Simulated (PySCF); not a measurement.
# CsI: NMR shieldings, spin-spin couplings

What do calculations give for the NMR shieldings, spin-spin couplings of CsI (`[I][Cs]`)?

Programs: PySCF 2.14.0, with routines of our own; each step states its level. All values are computed. Atoms count from 0.

### 1 The system as given

2 atoms, charge 0, multiplicity 1; geometry from: GFN2-xTB.

### 2 Optimising the geometry at PBE0-D3(BJ)/def2-SVP

What the job is given:

```
{"job": {"xc": "PBE0", "basis": "def2-SVP", "d3": "d3bj", "grid": 1, "maxiter": 30, "shake": 0.01, "kind": "geom"}, "charge": 0, "multiplicity": 1}
I      1.692290    -0.028290     0.001150
Cs    -1.674810    -0.000520    -0.013280
```

Run with:

```
$ OMP_NUM_THREADS=1 python heavy_run.py task.json out
```

One launch serves the whole session: the jobs run in the order shown.

What it wrote:

```text
step   0  E = -317.95430337  max force = 0.001683
step   1  E = -317.95449133  max force = 0.000873
step   2  E = -317.95450059  max force = 0.000515
step   3  E = -317.95449787  max force = 0.000567
step   4  E = -317.95447919  max force = 0.000342
step   5  E = -317.95448144  max force = 0.000337
optimisation converged
```

Wall time 8 s (1 thread of Arm Neoverse V1, shared host); peak memory 0.28 GiB.

Along the way:

| step | energy from step 0 (eV) | largest force component (eV/Å) |
| --- | --- | --- |
| 0 | 0.0000 | 0.0865 |
| 1 | -0.0051 | 0.0449 |
| 2 | -0.0054 | 0.0265 |
| 3 | -0.0053 | 0.0292 |
| 4 | -0.0048 | 0.0176 |
| 5 | -0.0048 | 0.0173 |

The bond:

| bond | before (Å) | after (Å) | change (Å) |
| --- | --- | --- | --- |
| I0–Cs1 | 3.367 | 3.373 | +0.005 |

Final coordinates:

```xyz
2

I     1.6817   -0.1818    0.1317
Cs   -1.6625    0.1531   -0.1478
```

| at the end point | value |
| --- | --- |
| point group (found at 0.08 Å tolerance) | Cinfv |
| rotational constants (GHz, main isotopes) | 0.684, 0.684 |
| dipole moment (D) | 11.79 |

### 3 NMR shieldings: PBE/pcSseg-1 Cs:x2c-TZVPall-2c I:x2c-TZVPall-2c (scale 1.01), spin-free

What the job is given:

```
{"job": {"kind": "hnmr", "xc": "PBE", "basis": {"default": "pcSseg-1", "Cs": "x2c-TZVPall-2c", "I": "x2c-TZVPall-2c"}, "rel": "sf"}, "charge": 0, "multiplicity": 1}
I      1.698537    -0.183632     0.133060
Cs    -1.679161     0.154625    -0.149232
```

Level: PBE/pcSseg-1 Cs:x2c-TZVPall-2c I:x2c-TZVPall-2c GIAO NMR shielding, spin-free X2C, Gaussian nuclei, gas phase.

What it wrote:

```text
spin-free SCF
coarse grid: 16896 points
cycle   1  E = -14900.9060845924  dE = -1.179e-01  |g| = 3.217e-01  |ddm| = 1.957e+00
cycle   2  E = -14900.6227342941  dE =  2.834e-01  |g| = 9.113e-01  |ddm| = 2.453e+00
cycle   3  E = -14900.9489178226  dE = -3.262e-01  |g| = 9.197e-02  |ddm| = 1.859e+00
cycle   4  E = -14900.9495775846  dE = -6.598e-04  |g| = 6.369e-02  |ddm| = 1.719e-01
cycle   5  E = -14900.9503735333  dE = -7.959e-04  |g| = 1.304e-02  |ddm| = 6.625e-02
cycle   6  E = -14900.9504179360  dE = -4.440e-05  |g| = 3.103e-03  |ddm| = 2.149e-02
cycle   7  E = -14900.9504192158  dE = -1.280e-06  |g| = 7.675e-04  |ddm| = 5.291e-03
final grid: 29456 points
cycle   8  E = -14900.9491166043  dE = -9.351e-07  |g| = 1.379e-03  |ddm| = 5.841e-03
cycle   9  E = -14900.9491158773  dE =  7.270e-07  |g| = 2.243e-03  |ddm| = 4.733e-03
cycle  10  E = -14900.9491170313  dE = -1.154e-06  |g| = 2.526e-04  |ddm| = 2.884e-03
cycle  11  E = -14900.9491170335  dE = -2.177e-09  |g| = 2.369e-05  |ddm| = 1.352e-04
converged SCF energy = -14900.9491170335
check of the scalar solution
cycle   1  E = -14900.9491170335  dE = -1.490e+04  |FDS-SDF| = 2.369e-05
cycle   2  E = -14900.9491170334  dE =  3.274e-11  |FDS-SDF| = 2.749e-05
converged, E = -14900.9491170334

Field gradients (au) and densities at the nuclei (bohr^-3)
atom        Vxx        Vyy        Vzz        centre      nuclear mean
  0 I     -0.3921    -0.3925     0.7845     226820.248     224773.558
  1 Cs     0.4030     0.4032    -0.8062     282044.908     276603.706
without picture change
  0 I                            0.8579                    482231.585
  1 Cs                          -0.8399                    628203.073

Core orbital energies (eV)
atom   shell        mean    spread
  0 I  1s       -32913.011   0.000
  0 I  2s        -5082.166   0.000
  0 I  3s        -1023.055   0.000
  0 I  4s         -176.697   0.000
  0 I  5s          -14.196   0.000
  0 I  2p        -4564.945   0.004
  0 I  3p         -855.067   0.010
  0 I  4p         -123.980   0.025
  0 I  3d         -601.431   0.009
  0 I  4d          -46.667   0.037
  1 Cs 1s       -35722.428   0.000
  1 Cs 2s        -5603.855   0.000
  1 Cs 3s        -1165.315   0.000
  1 Cs 4s         -220.079   0.000
  1 Cs 5s          -26.861   0.000
  1 Cs 2p        -5031.799   0.003
  1 Cs 3p         -980.741   0.004
  1 Cs 4p         -160.958   0.014
  1 Cs 5p          -13.740   0.094
  1 Cs 3d         -707.336   0.002
  1 Cs 4d          -74.351   0.020

vertical triplet (scalar unrestricted SCF): 3.807 eV

Shielding tensors (ppm)
atom      isotropic    diamagn.    paramagn.     s11        s22        s33       span
  0 I      4561.88     5561.74     -999.86    3983.53    3983.53    5718.56    1735.03
  1 Cs     5685.26     5842.90     -157.64    5517.26    5517.26    6021.25     503.99
```

It took 15 s on 1 thread of Arm Neoverse V1, shared host; peak memory 0.66 GiB.

All coordinates were scaled by 1.01, so these values belong to a distorted geometry and are kept out of the summary.

### 4 Spin-spin couplings: PBE0/pcJ-1 Cs:dyall-v2z I:dyall-v2z (2 response iterations; max_cycle 98), non-relativistic

What the job is given:

```
{"job": {"kind": "hj", "xc": "PBE0", "basis": {"default": "pcJ-1", "Cs": "dyall-v2z", "I": "dyall-v2z"}, "rel": "nr", "atoms": [1, 0], "max_iter": 2, "scf": {"max_cycle": 98}}, "charge": 0, "multiplicity": 1}
I      1.681720    -0.181814     0.131743
Cs    -1.662536     0.153094    -0.147754
```

Level: PBE0/pcJ-1 Cs:dyall-v2z I:dyall-v2z indirect spin-spin coupling, non-relativistic, Gaussian nuclei, gas phase.

What it wrote:

```text
non-relativistic SCF
final grid: 29456 points
cycle   1  E = -14475.9329422332  dE = -5.534e+02  |g| = 1.284e+01  |ddm| = 3.693e+00
cycle   2  E = -14476.2528037746  dE = -3.199e-01  |g| = 3.251e+00  |ddm| = 1.512e+00
cycle   3  E = -14476.3856583211  dE = -1.329e-01  |g| = 1.064e+00  |ddm| = 1.142e+00
cycle   4  E = -14476.4192071947  dE = -3.355e-02  |g| = 1.221e-01  |ddm| = 4.978e-01
cycle   5  E = -14476.4201993144  dE = -9.921e-04  |g| = 1.578e-02  |ddm| = 1.149e-01
cycle   6  E = -14476.4202441007  dE = -4.479e-05  |g| = 4.954e-03  |ddm| = 2.439e-02
cycle   7  E = -14476.4202454763  dE = -1.376e-06  |g| = 5.685e-04  |ddm| = 2.667e-03
cycle   8  E = -14476.4202455652  dE = -8.898e-08  |g| = 9.944e-05  |ddm| = 8.757e-04
cycle   9  E = -14476.4202455675  dE = -2.294e-09  |g| = 2.453e-05  |ddm| = 1.695e-04
converged SCF energy = -14476.4202455675
two-component SCF
cycle   1  E = -14476.4202455676  dE = -1.448e+04  |FDS-SDF| = 2.453e-05
cycle   2  E = -14476.4202455676  dE = -2.910e-11  |FDS-SDF| = 2.433e-05
converged, E = -14476.4202455676

Indirect spin-spin couplings
  i        j     bonds      J/Hz   K/1e19 T2/J   anisotropy/Hz
  1 133Cs   0 127I    1      104.55      327.12       511.1
```

Wall time 61 s (1 thread of Arm Neoverse V1, shared host); peak memory 0.72 GiB.

**What went wrong.** The run did not converge. Numbers from the part that failed are no properties of the molecule.

### 5 NMR shieldings: PBE/pcSseg-1 Cs:x2c-TZVPall-2c I:x2c-TZVPall-2c (fitting ratio 3; PBE), spin-free

What the job is given:

```
{"job": {"kind": "hnmr", "xc": "PBE", "basis": {"default": "pcSseg-1", "Cs": "x2c-TZVPall-2c", "I": "x2c-TZVPall-2c"}, "rel": "sf", "aux_beta": 3.0}, "charge": 0, "multiplicity": 1}
I      1.681720    -0.181814     0.131743
Cs    -1.662536     0.153094    -0.147754
```

With the program's defaults for keys left out, this is: PBE/pcSseg-1 Cs:x2c-TZVPall-2c I:x2c-TZVPall-2c GIAO NMR shielding, spin-free X2C, Gaussian nuclei, gas phase.

What it wrote:

```text
spin-free SCF
coarse grid: 16896 points
cycle   1  E = -14901.6021732950  dE = -8.469e-02  |g| = 4.476e-01  |ddm| = 2.159e+00
cycle   2  E = -14900.8741168347  dE =  7.281e-01  |g| = 1.342e+00  |ddm| = 3.011e+00
cycle   3  E = -14901.6548188107  dE = -7.807e-01  |g| = 1.602e-01  |ddm| = 2.581e+00
cycle   4  E = -14901.6603155911  dE = -5.497e-03  |g| = 8.005e-02  |ddm| = 3.285e-01
cycle   5  E = -14901.6612093294  dE = -8.937e-04  |g| = 3.184e-02  |ddm| = 9.034e-02
cycle   6  E = -14901.6614648347  dE = -2.555e-04  |g| = 7.077e-03  |ddm| = 4.348e-02
cycle   7  E = -14901.6614810099  dE = -1.618e-05  |g| = 1.983e-03  |ddm| = 1.704e-02
cycle   8  E = -14901.6614819953  dE = -9.854e-07  |g| = 5.206e-04  |ddm| = 3.608e-03
final grid: 29456 points
cycle   9  E = -14901.6602357964  dE = -1.108e-06  |g| = 1.364e-03  |ddm| = 5.040e-03
cycle  10  E = -14901.6602354455  dE =  3.509e-07  |g| = 1.821e-03  |ddm| = 3.183e-03
cycle  11  E = -14901.6602360117  dE = -5.662e-07  |g| = 2.780e-04  |ddm| = 2.205e-03
cycle  12  E = -14901.6602360235  dE = -1.183e-08  |g| = 2.706e-05  |ddm| = 2.842e-04
cycle  13  E = -14901.6602360236  dE = -8.367e-11  |g| = 8.069e-06  |ddm| = 3.509e-05
converged SCF energy = -14901.6602360236
check of the scalar solution
cycle   1  E = -14901.6602360235  dE = -1.490e+04  |FDS-SDF| = 8.069e-06
cycle   2  E = -14901.6602360235  dE = -4.729e-11  |FDS-SDF| = 1.094e-05
converged, E = -14901.6602360235

Field gradients (au) and densities at the nuclei (bohr^-3)
atom        Vxx        Vyy        Vzz        centre      nuclear mean
  0 I     -0.2969    -0.2974     0.5943     226829.735     224782.931
  1 Cs     0.3219     0.3224    -0.6443     282025.068     276584.550
without picture change
  0 I                            0.6498                    482252.163
  1 Cs                          -0.6596                    628158.447

Core orbital energies (eV)
atom   shell        mean    spread
  0 I  1s       -32910.478   0.000
  0 I  2s        -5079.846   0.000
  0 I  3s        -1021.383   0.000
  0 I  4s         -176.299   0.000
  0 I  5s          -14.049   0.000
  0 I  2p        -4562.670   0.003
  0 I  3p         -853.409   0.007
  0 I  4p         -123.413   0.022
  0 I  3d         -599.754   0.007
  0 I  4d          -45.800   0.033
  1 Cs 1s       -35721.336   0.000
  1 Cs 2s        -5602.951   0.000
  1 Cs 3s        -1165.899   0.000
  1 Cs 4s         -221.097   0.000
  1 Cs 5s          -26.727   0.000
  1 Cs 2p        -5030.895   0.003
  1 Cs 3p         -980.974   0.001
  1 Cs 4p         -161.810   0.012
  1 Cs 5p          -13.912   0.103
  1 Cs 3d         -706.942   0.001
  1 Cs 4d          -74.610   0.016

vertical triplet (scalar unrestricted SCF): 3.539 eV

Shielding tensors (ppm)
atom      isotropic    diamagn.    paramagn.     s11        s22        s33       span
  0 I      4437.58     5563.33    -1125.75    3796.28    3796.28    5720.17    1923.89
  1 Cs     5683.80     5843.59     -159.79    5515.10    5515.10    6021.19     506.09
```

Run time: 16 s. Hardware: 1 thread of Arm Neoverse V1, shared host; peak memory 0.72 GiB.

### 6 NMR shieldings: PBE0/pcJ-1 Cs:dyall-v2z I:dyall-v2z (grid level 1; damp 0.3), spin-free

What the job is given:

```
{"job": {"kind": "hnmr", "xc": "PBE0", "basis": {"default": "pcJ-1", "Cs": "dyall-v2z", "I": "dyall-v2z"}, "rel": "sf", "grid": 1, "scf": {"damp": 0.3}}, "charge": 0, "multiplicity": 1}
I      1.681720    -0.181814     0.131743
Cs    -1.662536     0.153094    -0.147754
```

Level: PBE0/pcJ-1 Cs:dyall-v2z I:dyall-v2z GIAO NMR shielding, spin-free X2C, Gaussian nuclei, gas phase.

What it wrote:

```text
spin-free SCF
damping 0.30 in the first 6 cycles
final grid: 16896 points
cycle   1  E = -14901.2373815435  dE = -6.910e-01  |g| = 4.119e-01  |ddm| = 1.351e+00
cycle   2  E = -14901.2707166312  dE = -3.334e-02  |g| = 2.161e-01  |ddm| = 8.469e-01
cycle   3  E = -14901.2736756022  dE = -2.959e-03  |g| = 9.992e-02  |ddm| = 2.501e-01
cycle   4  E = -14901.2742106733  dE = -5.351e-04  |g| = 4.198e-02  |ddm| = 1.021e-01
cycle   5  E = -14901.2743118392  dE = -1.012e-04  |g| = 1.842e-02  |ddm| = 4.718e-02
cycle   6  E = -14901.2743086558  dE =  3.183e-06  |g| = 1.944e-02  |ddm| = 2.885e-02
cycle   7  E = -14901.2743047769  dE =  3.879e-06  |g| = 2.067e-02  |ddm| = 3.115e-02
cycle   8  E = -14901.2743367437  dE = -3.197e-05  |g| = 1.113e-04  |ddm| = 1.608e-02
cycle   9  E = -14901.2743367458  dE = -2.114e-09  |g| = 7.736e-06  |ddm| = 1.122e-04
converged SCF energy = -14901.2743367458
check of the scalar solution
cycle   1  E = -14901.2743367458  dE = -1.490e+04  |FDS-SDF| = 7.736e-06
cycle   2  E = -14901.2743367458  dE =  6.730e-11  |FDS-SDF| = 5.857e-06
converged, E = -14901.2743367458

Field gradients (au) and densities at the nuclei (bohr^-3)
atom        Vxx        Vyy        Vzz        centre      nuclear mean
  0 I     -0.4717    -0.4748     0.9465     245770.113     238019.899
  1 Cs     0.4650     0.4652    -0.9301     294065.456     282733.069
without picture change
  0 I                            1.0236                    537956.709
  1 Cs                          -0.9753                    654085.324

Core orbital energies (eV)
atom   shell        mean    spread
  0 I  1s       -33017.427   0.000
  0 I  2s        -5123.375   0.000
  0 I  3s        -1042.071   0.000
  0 I  4s         -184.425   0.000
  0 I  5s          -15.971   0.000
  0 I  2p        -4599.921   0.005
  0 I  3p         -870.933   0.014
  0 I  4p         -130.047   0.051
  0 I  3d         -613.008   0.013
  0 I  4d          -49.739   0.071
  1 Cs 1s       -35831.783   0.000
  1 Cs 2s        -5647.185   0.000
  1 Cs 3s        -1185.770   0.000
  1 Cs 4s         -228.889   0.000
  1 Cs 5s          -29.386   0.000
  1 Cs 2p        -5068.798   0.003
  1 Cs 3p         -997.944   0.003
  1 Cs 4p         -168.026   0.033
  1 Cs 5p          -15.261   0.093
  1 Cs 3d         -720.043   0.003
  1 Cs 4d          -78.193   0.041

Shielding tensors (ppm)
atom      isotropic    diamagn.    paramagn.     s11        s22        s33       span
  0 I      4885.68     5561.70     -676.02    4468.40    4468.47    5720.17    1251.77
  1 Cs     5687.97     5841.88     -153.91    5521.23    5521.23    6021.44     500.21
```

Run time: 39 s. Hardware: 1 thread of Arm Neoverse V1, shared host; peak memory 1 GiB.

(Continued in part 2 of 2.)
